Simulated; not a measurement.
# HSE06/def2-SVP run of C3H6O (SMILES CC1CO1)

Aim: the electronic atomisation energy of C3H6O at HSE06/def2-SVP, from 4 runs. 

The results are computed with an electronic-structure code.

48 further runs of the same task are left out: 48 set aside as unsound or not needed.

## 1. The structure to begin with

C3H6O has 10 atoms, charge 0, and is taken as a singlet. SMILES: `CC1CO1`. The shape is that of a PBE0-D4/def2-TZVP optimisation.

Bond lengths: C1–C2 1.495 Å, C2–C3 1.459 Å, C2–O4 1.420 Å, C3–O4 1.418 Å, C1–H5 1.091 Å, C1–H6 1.093 Å, C1–H7 1.093 Å, C2–H8 1.090 Å, C3–H9 1.088 Å, C3–H10 1.087 Å. Some angles: C1–C2–C3 122.2°, C1–C2–O4 116.7°, C3–C2–O4 59.0°, C2–C3–O4 59.1°, C2–O4–C3 61.9°, C1–C2–H8 115.7°, C3–C2–H8 117.1°, O4–C2–H8 113.3°, C2–C1–H5 110.5°, C2–C1–H6 110.6°.

## 2. A single-point energy at HSE06/def2-SVP

run.yaml reads:

```yaml
crystal:
  periodic: [false, false, false]
  atoms:
    - {symbol: C, position_ang: [0.210800, 0.403200, -1.162600]}
    - {symbol: C, position_ang: [0.448800, -0.233800, 0.169000]}
    - {symbol: C, position_ang: [-0.546800, -0.202400, 1.234900]}
    - {symbol: O, position_ang: [-0.330600, -1.380700, 0.475800]}
    - {symbol: H, position_ang: [-0.858600, 0.462700, -1.372600]}
    - {symbol: H, position_ang: [0.629100, 1.412900, -1.185300]}
    - {symbol: H, position_ang: [0.685000, -0.176600, -1.958300]}
    - {symbol: H, position_ang: [1.492600, -0.328400, 0.468200]}
    - {symbol: H, position_ang: [-1.496300, 0.297800, 1.056000]}
    - {symbol: H, position_ang: [-0.234000, -0.254600, 2.274900]}
basis:
  gaussian: {orbitals: def2-SVP}
hamiltonian: {xc: {name: HSE06}}
accuracy: high
output: {orbitals: {seedname: orbitals}}
```

The run is started by

```
$ dft run run.yaml --threads 1 --pin off --max-ram 3480MiB --events-out events.jsonl --progress --plain --runs-dir runs
```

Output:

```text
Warning: RAYON_NUM_THREADS=1 ignored (pool sized by the plan → 1); use --threads N
Functional definition: HSE06
  name "HSE06"
  parameter a = 0.25
  parameter omega = 0.11/bohr
  exchange = pbe_x - a*pbe_x_sr(omega) + a*exact_x_sr(omega)
  correlation = pbe_c
2123 factors; integrals over basis functions are off by at most 3.4e-9 eV
89 factors; integrals over basis functions are off by at most 2.1e-9 eV
mean field evaluation 1: about -5239.5580 eV, gradient 4.5e1 eV
mean field evaluation 2: about -5238.4234 eV, gradient 5.0e1 eV
mean field evaluation 4: about -5244.4973 eV, gradient 3.0e0 eV
mean field evaluation 8: about -5244.5121 eV, gradient 2.1e-1 eV
mean field evaluation 16: about -5244.5122 eV, gradient 5.1e-6 eV
mean field -5244.51215878 eV, -192.7322669771 hartree, gradient 6.3e-8 eV, S^2 0.000000; 0 other end points of the search recorded, 0 dependent functions left out
reference -5244.51216172 eV, -192.7322670853 hartree; 16, 16 occupied and 70, 70 virtual orbitals, 2123 factors
Total energy: -5244.51216172 eV, -192.7322670853 hartree
```

Run time: 7.5 s. Hardware: 1 thread of Arm Neoverse V1, shared host; peak memory 0.28 GiB.

## 3. The C atom at the same level

run.yaml reads:

```yaml
crystal:
  periodic: [false, false, false]
  atoms:
    - symbol: C
      position_ang: [0.000000, 0.000000, 0.000000]
basis:
  gaussian: {orbitals: def2-SVP}
accuracy: high
magnetization: {spin_polarized: true, initial_magnetization: 2}
hamiltonian: {xc: {name: HSE06}}
```

Run the same way, it converges to -37.75830 Eh (log not shown).

## 4. The H atom at the same level

input.yaml reads:

```yaml
crystal:
  periodic: [false, false, false]
  atoms:
    - {symbol: H, position_ang: [0.000000, 0.000000, 0.000000]}
basis:
  gaussian:
    orbitals: def2-SVP
magnetization:
  spin_polarized: true
  initial_magnetization: 1
hamiltonian:
  xc: hse06
accuracy: high
```

Run the same way, it converges to -0.50000 Eh (log not shown).

## 5. The O atom

input.yaml reads:

```yaml
crystal:
  periodic: [false, false, false]
  atoms:
    - {symbol: O, position_ang: [0.000000, 0.000000, 0.000000]}
basis:
  gaussian: {orbitals: def2-SVP}
magnetization: {spin_polarized: true, initial_magnetization: 2}
hamiltonian: {xc: hse06}
accuracy: high
```

Run the same way, it converges to -74.92159 Eh (log not shown).

## 6. Summary of results

Level: HSE06/def2-SVP.

| quantity | value |
| --- | --- |
| molecule: total energy | -192.73227 Eh |
| molecule: HOMO energy | -7.20 eV |
| molecule: LUMO energy | 1.83 eV |
| molecule: HOMO–LUMO gap | 9.03 eV |
| C atom: total energy | -37.75830 Eh |
| C atom: ⟨S²⟩ | 2.002 |
| H atom: total energy | -0.50000 Eh |
| H atom: ⟨S²⟩ | 0.750 |
| O atom: total energy | -74.92159 Eh |
| O atom: ⟨S²⟩ | 2.002 |
| electronic atomisation energy | 41.790 eV |

Taking the molecule apart into free atoms costs 41.79 eV (964 kcal/mol), before zero-point energy and without spin-orbit coupling.
